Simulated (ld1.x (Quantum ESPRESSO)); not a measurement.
# Pseudopotential generation for In: TM, PBE

Task: generate the file, and judge it by its errors in other configurations, its logarithmic derivatives, its ghosts and its cutoff.

Method: ld1.x (Quantum ESPRESSO) 7.5, PBE, scalar-relativistic.

## (1) The atom and the settings

Typed settings, in words:

```json
{"element": "indium (In, Z = 49)", "type": "norm-conserving Troullier–Martins (Kleinman–Bylander form)", "frozen core": "[Kr]", "valence charge": "13", "reference configuration": "4d10 5s2 5p1", "partial waves": "5s (bound): rc 1.90 bohr; 5p (bound): rc 2.35 bohr; 4d (bound): rc 1.55 bohr", "local potential": "all-electron potential smoothed inside 1.30 bohr (lloc = -1)", "core correction": "Bessel-smoothed model core inside 1.35 bohr"}
```

The outer shells as boxes (Hund's rule for the drawing; the calculation is spin-unpolarised):

```
[Kr] core
4d [↑↓][↑↓][↑↓][↑↓][↑↓]
5s [↑↓]
5p [↑ ][  ][  ]
```

## (2) Generation

Contents of In.in:

```
 &input
   title='In', zed=49., rel=1, dft='PBE', iswitch=3,
   config='[Kr] 4d10 5s2 5p1',
   nld=3, rlderiv=2.55, eminld=-3.0, emaxld=5.0, deld=0.02
 /
 &inputp
   pseudotype=2, tm=.true., lloc=-1, rcloc=1.30,
   nlcc=.true., new_core_ps=.true., rcore=1.35,
   file_pseudopw='In.UPF', file_wfcaegen='ae.wfc', file_wfcncgen='nc.wfc', file_beta='beta', file_chi='chi'
 /
3
5S  1  0   2.00   0.00  1.90  1.90  0.0
5P  2  1   1.00   0.00  2.35  2.35  0.0
4D  3  2  10.00   0.00  1.55  1.55  0.0
 &test
   configts(1)='4d10 5s2 5p1'
 /
```

Launch:

```sh
$ ld1.x < In.in > In.out
```

The output, In.out (without the banner and most projector matrices):

```text
     Program LD1 v.7.5
     --------------------------- All-electron run ----------------------------

     In
     scalar relativistic calculation

     atomic number is 49.00
     dft =PBE   lsd =0 sic =0 latt =0  beta=0.20 tr2=1.0E-14
     Exchange-correlation= PBE
                           (   1   4   3   4   0   0   0)
     mesh =1241 r(mesh) = 100.30140 a.u. xmin = -7.00 dx = 0.01250
     1 Ry =  13.60569312 eV, c = 137.03599908

     n l     nl                  e(Ry)          e(Ha)          e(eV)
     1 0     1S 1( 2.00)     -2039.9100     -1019.9550    -27754.3892
     2 0     2S 1( 2.00)      -305.4337      -152.7169     -4155.6374
     2 1     2P 1( 6.00)      -274.1375      -137.0687     -3729.8300
     3 0     3S 1( 2.00)       -57.9587       -28.9793      -788.5681
     3 1     3P 1( 6.00)       -47.7106       -23.8553      -649.1352
     4 0     4S 1( 2.00)        -8.7948        -4.3974      -119.6592
     4 1     4P 1( 6.00)        -5.7424        -2.8712       -78.1300
     3 2     3D 1(10.00)       -31.8038       -15.9019      -432.7123
     4 2     4D 1(10.00)        -1.3688        -0.6844       -18.6233
     5 0     5S 1( 2.00)        -0.6035        -0.3017        -8.2110
     5 1     5P 1( 1.00)        -0.1851        -0.0926        -2.5185

     final scf error:  6.5E-15 reached in  26 iterations

     Etot =  -11763.278081 Ry,   -5881.639040 Ha, -160047.551690 eV

     Ekin =   12261.098761 Ry,    6130.549381 Ha,  166820.747093 eV
     Encl =  -28443.021702 Ry,  -14221.510851 Ha, -386987.024767 eV
     Eh   =    4737.642377 Ry,    2368.821188 Ha,   64458.908302 eV
     Exc  =    -318.997517 Ry,    -159.498758 Ha,   -4340.182318 eV

     normalization and overlap integrals

     s(1S/1S) =  1.000000  <r> =   0.0297  <r2> =    0.0012  r(max) =   0.0192
     s(2S/2S) =  1.000000  <r> =   0.1285  <r2> =    0.0195  r(max) =   0.1090
     s(2P/2P) =  1.000000  <r> =   0.1122  <r2> =    0.0154  r(max) =   0.0870
     s(3S/3S) =  1.000000  <r> =   0.3486  <r2> =    0.1390  r(max) =   0.3153
     s(3P/3P) =  1.000000  <r> =   0.3471  <r2> =    0.1399  r(max) =   0.3075
     s(4S/4S) =  1.000000  <r> =   0.8480  <r2> =    0.8143  r(max) =   0.7658
     s(4P/4P) =  1.000000  <r> =   0.9218  <r2> =    0.9725  r(max) =   0.8152
     s(3D/3D) =  1.000000  <r> =   0.3243  <r2> =    0.1250  r(max) =   0.2581
     s(4D/4D) =  1.000000  <r> =   1.1828  <r2> =    1.6828  r(max) =   0.9354
     s(5S/5S) =  1.000000  <r> =   2.6097  <r2> =    7.8334  r(max) =   2.1612
     s(5P/5P) =  1.000000  <r> =   3.7447  <r2> =   16.6771  r(max) =   2.8453

     ------------------------ End of All-electron run ------------------------

     --------------------- Generating NC pseudopotential ---------------------

      Generating local potential from pseudized AE potential:
      Matching radius rcloc =   1.3000

      Local pseudo, rcloc= 1.295 Estimated cut-off energy=    15.03 Ry

      Computing core charge for nlcc:

       r > 1.36 : true rho core
      Core charge pseudized with two Bessel functions
      Integrated core pseudo-charge :  10.34

      Wfc   5S  rcut= 1.884  Using Troullier-Martins method

      Wfc   5P  rcut= 2.359  Using Troullier-Martins method

      Wfc   4D  rcut= 1.542  Using Troullier-Martins method

     ------------------- End of pseudopotential generation -------------------

     [... the all-electron block is printed once more ...]


     Computing logarithmic derivative in   2.55857
     Computing logarithmic derivative in   2.55857
     Computing the partial wave expansion
     R is outside the sphere for l=    0 j= 0.00
     R is outside the sphere for l=    1 j= 0.00
     R is outside the sphere for l=    2 j= 0.00

     ---------------------- Testing the pseudopotential ----------------------

     In
     scalar relativistic calculation

     atomic number is 49.00   valence charge is 13.00
     dft =PBE   lsd =0 sic =0 latt =0  beta=0.20 tr2=1.0E-14
     mesh =1241 r(mesh) = 100.30140 xmin = -7.00 dx = 0.01250

     n l     nl             e AE (Ry)        e PS (Ry)    De AE-PS (Ry)
     3 2     4D   1(10.00)       -1.36879       -1.36880        0.00001
     1 0     5S   1( 2.00)       -0.60349       -0.60350        0.00000
     2 1     5P   1( 1.00)       -0.18511       -0.18511       -0.00000

     eps = 1.2E-17  iter =  6

     Etot =  -11763.278081 Ry,   -5881.639040 Ha, -160047.551690 eV
     Etotps =  -133.707846 Ry,     -66.853923 Ha,   -1819.187923 eV

     Ekin =      89.030512 Ry,      44.515256 Ha,    1211.321827 eV
     Encl =    -280.690961 Ry,    -140.345481 Ha,   -3818.995083 eV
     Ehrt =     102.101405 Ry,      51.050703 Ha,    1389.160384 eV
     Ecxc =     -39.716232 Ry,     -19.858116 Ha,    -540.366860 eV
     (Ecc =     -18.991503 Ry,      -9.495751 Ha,    -258.392561 eV)
     Epseu=      -4.432570 Ry,      -2.216285 Ha,     -60.308192 eV

     ---------------------- End of pseudopotential test ----------------------
```

Wall time 1.1 s (1 thread of Neoverse-V2, shared host). This counts the later configuration tests of the new file too.

Partial waves on a coarse radial grid (AE all-electron, PS pseudo):

| r (bohr) | 4d AE | 4d PS |
| --- | --- | --- |
| 0.118 | -0.3409 | 0.0108 |
| 0.235 | -0.4965 | 0.0784 |
| 0.353 | -0.1814 | 0.2314 |
| 0.470 | 0.2547 | 0.4492 |
| 0.588 | 0.6177 | 0.6825 |
| 0.705 | 0.8491 | 0.8689 |
| 0.822 | 0.9634 | 0.9767 |
| 0.940 | 0.9918 | 1.0048 |
| 1.058 | 0.9646 | 0.9737 |
| 1.175 | 0.9062 | 0.9102 |
| 1.292 | 0.8325 | 0.8334 |
| 1.410 | 0.7527 | 0.7528 |
| 1.528 | 0.6736 | 0.6736 |
| 1.645 | 0.5990 | 0.5990 |
| 1.763 | 0.5294 | 0.5294 |
| 1.880 | 0.4667 | 0.4667 |
| 1.998 | 0.4099 | 0.4099 |
| 2.115 | 0.3597 | 0.3597 |
| 2.232 | 0.3152 | 0.3152 |
| 2.350 | 0.2756 | 0.2756 |
| 2.468 | 0.2408 | 0.2408 |
| 2.585 | 0.2105 | 0.2105 |
| 2.702 | 0.1839 | 0.1839 |
| 2.820 | 0.1604 | 0.1604 |
| 2.938 | 0.1399 | 0.1399 |
| 3.055 | 0.1221 | 0.1221 |

## (3) Configuration tests

Contents of In.test.in:

```
 &input
   title='In', zed=49., rel=1, dft='PBE', iswitch=2,
   config='[Kr] 4d10 5s2 5p1'
 /
 &test
   file_pseudo='In.UPF', nconf=8,
   configts(1)='4d10 5s2 5p1',
   configts(2)='4d10 5s2 5p0',
   configts(3)='4d10 5s1 5p0',
   configts(4)='4d10 5s0 5p0',
   configts(5)='4d10 5s1 5p1',
   configts(6)='4d10 5s2 5p1.3',
   configts(7)='4d10 5s1 5p2',
   configts(8)='4d10 5s2 5p0.5'
 /
```

Launch:

```sh
$ ld1.x < In.test.in > In.test.out
```

In.test.out, the pseudopotential blocks, each with the warnings that came before it:

```text
     ---------------------- Testing the pseudopotential ----------------------

     In
     scalar relativistic calculation

     atomic number is 49.00   valence charge is 13.00
     dft =PBE   lsd =0 sic =0 latt =0  beta=0.20 tr2=1.0E-14
     mesh =1241 r(mesh) = 100.30140 xmin = -7.00 dx = 0.01250

     n l     nl             e AE (Ry)        e PS (Ry)    De AE-PS (Ry)
     3 2     4D   1(10.00)       -1.36879       -1.36880        0.00001
     1 0     5S   1( 2.00)       -0.60349       -0.60350        0.00000
     2 1     5P   1( 1.00)       -0.18511       -0.18511       -0.00000

     eps = 7.9E-15  iter =  6

     Etot =  -11763.278081 Ry,   -5881.639040 Ha, -160047.551690 eV
     Etotps =  -133.707846 Ry,     -66.853923 Ha,   -1819.187925 eV

     Ekin =      89.030512 Ry,      44.515256 Ha,    1211.321822 eV
     Encl =    -280.690960 Ry,    -140.345480 Ha,   -3818.995066 eV
     Ehrt =     102.101404 Ry,      51.050702 Ha,    1389.160374 eV
     Ecxc =     -39.716232 Ry,     -19.858116 Ha,    -540.366858 eV
     (Ecc =     -18.991503 Ry,      -9.495751 Ha,    -258.392561 eV)
     Epseu=      -4.432571 Ry,      -2.216285 Ha,     -60.308196 eV

     ---------------------- End of pseudopotential test ----------------------

     ---------------------- Testing the pseudopotential ----------------------

     In
     [...]
     n l     nl             e AE (Ry)        e PS (Ry)    De AE-PS (Ry)
     3 2     4D   1(10.00)       -1.91631       -1.91315       -0.00316
     1 0     5S   1( 2.00)       -1.09694       -1.09705        0.00011
     2 1     5P   1( 0.00)       -0.61969       -0.61988        0.00019

     eps = 3.4E-15  iter =  9

     Etot =  -11762.883901 Ry,   -5881.441951 Ha, -160042.188603 eV
     Etotps =  -133.313504 Ry,     -66.656752 Ha,   -1813.822620 eV
     dEtot_ae =       0.394180 Ry
     dEtot_ps =       0.394343 Ry,   Delta E=      -0.000163 Ry

     [...]
     ---------------------- End of pseudopotential test ----------------------

     Warning: n=2, l=1 expected 0 nodes, found 1
     ---------------------- Testing the pseudopotential ----------------------

     In
     [...]
     n l     nl             e AE (Ry)        e PS (Ry)    De AE-PS (Ry)
     3 2     4D   1(10.00)       -2.68486       -2.67790       -0.00696  !
     1 0     5S   1( 1.00)       -1.73982       -1.74125        0.00143
     2 1     5P   1( 0.00)       -1.19185       -1.23196        0.04011  !

     eps = 2.8E-16  iter =  7

     Etot =  -11761.470178 Ry,   -5880.735089 Ha, -160022.953921 eV
     Etotps =  -131.898907 Ry,     -65.949453 Ha,   -1794.576050 eV
     dEtot_ae =       1.807903 Ry
     dEtot_ps =       1.808939 Ry,   Delta E=      -0.001037 Ry

     [...]
     ---------------------- End of pseudopotential test ----------------------

     ---------------------- Testing the pseudopotential ----------------------

     In
     [...]
     n l     nl             e AE (Ry)        e PS (Ry)    De AE-PS (Ry)
     3 2     4D   1(10.00)       -3.51966       -3.51064       -0.00902  !
     1 0     5S   1( 0.00)       -2.43012       -2.43531        0.00518  !
     2 1     5P   1( 0.00)       -1.81351       -2.08149        0.26799  !

     eps = 1.1E-16  iter =  7

     Etot =  -11759.388675 Ry,   -5879.694338 Ha, -159994.633626 eV
     Etotps =  -129.814020 Ry,     -64.907010 Ha,   -1766.209712 eV
     dEtot_ae =       3.889406 Ry
     dEtot_ps =       3.893827 Ry,   Delta E=      -0.004421 Ry

     [...]
     ---------------------- End of pseudopotential test ----------------------

     ---------------------- Testing the pseudopotential ----------------------

     In
     [...]
     n l     nl             e AE (Ry)        e PS (Ry)    De AE-PS (Ry)
     3 2     4D   1(10.00)       -2.03142       -2.02940       -0.00202
     1 0     5S   1( 1.00)       -1.16920       -1.16970        0.00051
     2 1     5P   1( 1.00)       -0.67724       -0.67740        0.00016

     eps = 4.4E-15  iter = 11

     Etot =  -11762.399329 Ry,   -5881.199664 Ha, -160035.595654 eV
     Etotps =  -132.828773 Ry,     -66.414387 Ha,   -1807.227524 eV
     dEtot_ae =       0.878752 Ry
     dEtot_ps =       0.879073 Ry,   Delta E=      -0.000321 Ry

     [...]
     ---------------------- End of pseudopotential test ----------------------

     ---------------------- Testing the pseudopotential ----------------------

     In
     [...]
     n l     nl             e AE (Ry)        e PS (Ry)    De AE-PS (Ry)
     3 2     4D   1(10.00)       -1.23747       -1.23789        0.00042
     1 0     5S   1( 2.00)       -0.48053       -0.48055        0.00002
     2 1     5P   1( 1.30)       -0.07809       -0.07808       -0.00000

     eps = 1.5E-15  iter =  7

     Etot =  -11763.317192 Ry,   -5881.658596 Ha, -160048.083822 eV
     Etotps =  -133.746957 Ry,     -66.873478 Ha,   -1819.720053 eV
     dEtot_ae =      -0.039111 Ry
     dEtot_ps =      -0.039111 Ry,   Delta E=      -0.000000 Ry

     [...]
     ---------------------- End of pseudopotential test ----------------------

     ---------------------- Testing the pseudopotential ----------------------

     In
     [...]
     n l     nl             e AE (Ry)        e PS (Ry)    De AE-PS (Ry)
     3 2     4D   1(10.00)       -1.48767       -1.48822        0.00056
     1 0     5S   1( 1.00)       -0.67620       -0.67649        0.00029
     2 1     5P   1( 2.00)       -0.23658       -0.23654       -0.00004

     eps = 4.6E-15  iter =  8

     Etot =  -11762.848787 Ry,   -5881.424393 Ha, -160041.710847 eV
     Etotps =  -133.278344 Ry,     -66.639172 Ha,   -1813.344250 eV
     dEtot_ae =       0.429294 Ry
     dEtot_ps =       0.429502 Ry,   Delta E=      -0.000208 Ry

     [...]
     ---------------------- End of pseudopotential test ----------------------

     ---------------------- Testing the pseudopotential ----------------------

     In
     [...]
     n l     nl             e AE (Ry)        e PS (Ry)    De AE-PS (Ry)
     3 2     4D   1(10.00)       -1.62509       -1.62387       -0.00122
     1 0     5S   1( 2.00)       -0.83741       -0.83742        0.00001
     2 1     5P   1( 0.50)       -0.39025       -0.39029        0.00005

     eps = 5.9E-16  iter = 11

     Etot =  -11763.135469 Ry,   -5881.567734 Ha, -160045.611355 eV
     Etotps =  -133.565187 Ry,     -66.782594 Ha,   -1817.246949 eV
     dEtot_ae =       0.142612 Ry
     dEtot_ps =       0.142659 Ry,   Delta E=      -0.000047 Ry

     [...]
     ---------------------- End of pseudopotential test ----------------------
```

The tests as a table, with energies relative to 4d10 5s2 5p1. A star marks tests that logged a warning.

| valence configuration | charge | ΔE all-electron (eV) | error AE − PS (meV) |
| --- | --- | --- | --- |
| 4d10 5s2 5p0 | +1 | 5.363 | -2.2 |
| 4d10 5s1 5p0 * | +2 | 24.598 | -14 |
| 4d10 5s0 5p0 | +3 | 52.918 | -60 |
| 4d10 5s1 5p1 | +1 | 11.956 | -4.4 |
| 4d10 5s2 5p1.3 | -0.3 | -0.532 | 0.0 |
| 4d10 5s1 5p2 | 0 | 5.841 | -2.8 |
| 4d10 5s2 5p0.5 | +0.5 | 1.940 | -0.6 |

## (4) Scattering by logarithmic derivatives

Taken from the files of the generation run. The phase is arctan(r·u′/u) with u = r·R, unwrapped, with energies in Ry. A pole is an energy at which the radial function vanishes at the test radius. The pseudo phase is shifted by a multiple of π to meet the all-electron one at the reference energy. Levels narrower than the energy grid can be missing from the poles. The last column is the largest difference on the grid between −1 and +1 Ry.

| channel | radius (bohr) | reference (Ry) | poles AE | poles PS | window around the reference with phases within 0.05 rad (Ry) | largest difference near zero (rad) |
| --- | --- | --- | --- | --- | --- | --- |
| s | 2.56 | -0.60 | 1.19 | 1.10 | below 2.3 | 0.009 |
| p | 2.56 | -0.19 | 2.49 | -2.89, 2.40 | -2.8 to 4.2 | 0.003 |
| d | 2.56 | -1.37 | -1.24, 4.85 | -1.24, 4.88 | the whole range | 0.002 |

Phases (rad) along the scan:

| E (Ry) | s AE | s PS | p AE | p PS |
| --- | --- | --- | --- | --- |
| -3.00 | 1.279 | 1.277 | 1.317 | 4.407 |
| -2.52 | 1.230 | 1.228 | 1.288 | 1.297 |
| -2.04 | 1.148 | 1.146 | 1.246 | 1.249 |
| -1.56 | 0.986 | 0.983 | 1.182 | 1.183 |
| -1.08 | 0.541 | 0.538 | 1.071 | 1.071 |
| -0.60 | -0.578 | -0.578 | 0.838 | 0.838 |
| -0.12 | -1.206 | -1.208 | 0.213 | 0.213 |
| 0.36 | -1.418 | -1.423 | -0.766 | -0.767 |
| 0.84 | -1.521 | -1.530 | -1.212 | -1.215 |
| 1.32 | -1.587 | -1.602 | -1.392 | -1.396 |
| 1.80 | -1.637 | -1.662 | -1.487 | -1.493 |
| 2.28 | -1.682 | -1.728 | -1.549 | -1.558 |
| 2.76 | -1.730 | -1.823 | -1.596 | -1.609 |
| 3.24 | -1.787 | -2.034 | -1.637 | -1.655 |
| 3.72 | -1.868 | -2.995 | -1.676 | -1.705 |
| 4.20 | -2.004 | -4.274 | -1.720 | -1.769 |
| 4.68 | -2.295 | -4.540 | -1.774 | -1.869 |

## (5) Cutoff and ghost test in a Bessel basis

This step uses the generator's waves and projectors in a separate script. Basis: spherical Bessel functions vanishing at 20 bohr, q² up to the cutoff; potential fixed at the reference.

All-electron valence levels (Ry): 5s -0.6035, 5p -0.1851, 4d -1.3688. The lowest levels of each channel (Ry) by cutoff; the last column sums, over occupied levels, occupation times the distance from the level at 400 Ry. A positive value at high cutoff is not a bound level.

| cutoff (Ry) | s #1 | s #2 | p #1 | p #2 | d #1 | f #1 | Σ f·Δε (mRy) |
| --- | --- | --- | --- | --- | --- | --- | --- |
| 8 | -1.6860 | -0.5922 | -0.1835 | 0.0239 | 0.0177 | 0.0989 | 13889.0 |
| 15 | -6.4014 | -0.5964 | -0.1852 | 0.0238 | -0.1882 | 0.0989 | 11820.7 |
| 25 | -9.8672 | -0.6027 | -1.2975 | -0.1851 | -0.6980 | 0.0989 | 6709.4 |
| 40 | -11.1322 | -0.6032 | -2.5010 | -0.1851 | -1.2106 | 0.0989 | 1582.9 |
| 55 | -11.3171 | -0.6034 | -2.8137 | -0.1851 | -1.3442 | 0.0989 | 246.1 |
| 80 | -11.3650 | -0.6035 | -2.8967 | -0.1851 | -1.3683 | 0.0989 | 5.2 |
| 110 | -11.3686 | -0.6035 | -2.9020 | -0.1851 | -1.3687 | 0.0989 | 1.4 |
| 120 | -11.3687 | -0.6035 | -2.9022 | -0.1851 | -1.3687 | 0.0989 | 0.9 |
| 160 | -11.3687 | -0.6035 | -2.9023 | -0.1851 | -1.3688 | 0.0989 | 0.1 |
| 400 | -11.3687 | -0.6035 | -2.9023 | -0.1851 | -1.3688 | 0.0989 | 0.0 |

The sum stays within 10 mRy from 80 Ry and within 1 mRy from 120 Ry. The sum leaves out empty levels, which can need more. Ghost test: ghost states, bound below the all-electron valence or empty levels of the same l: s at -154.7 eV, p at -39.5 eV.

## (6) Results

```
                                                quantity                            value
               cutoffs for 10 and 1 mRy, occupied levels                 80 Ry and 120 Ry
                                            bound ghosts  s at -154.68 eV, p at -39.49 eV
                            largest test error (AE − PS)        -60 meV, for 4d10 5s0 5p0
largest phase difference near zero energy, channels read                        0.009 rad
```

What this shows: It has a bound ghost (s, p), a state that the atom doesn't have, and that rules the file out. By total energies transferability is fair: the largest error is 60 meV on 52.9 eV, for 4d10 5s0 5p0. That test lies far up in energy; among those under 40 eV, nearer to bonding, the largest error is 14 meV. By its cutoff, 80 Ry for the looser tolerance, it is hard. The slowest occupied level is 4d: taken alone it needs 80 Ry to come within 1 mRy, against 25 Ry for 5s. Near zero energy the phases of the channels with partial waves agree within 0.009 rad. The pseudo curves have a pole with no partner nearby in the atom's: p at -2.89 Ry. All of this concerns the isolated atom, not yet a solid.
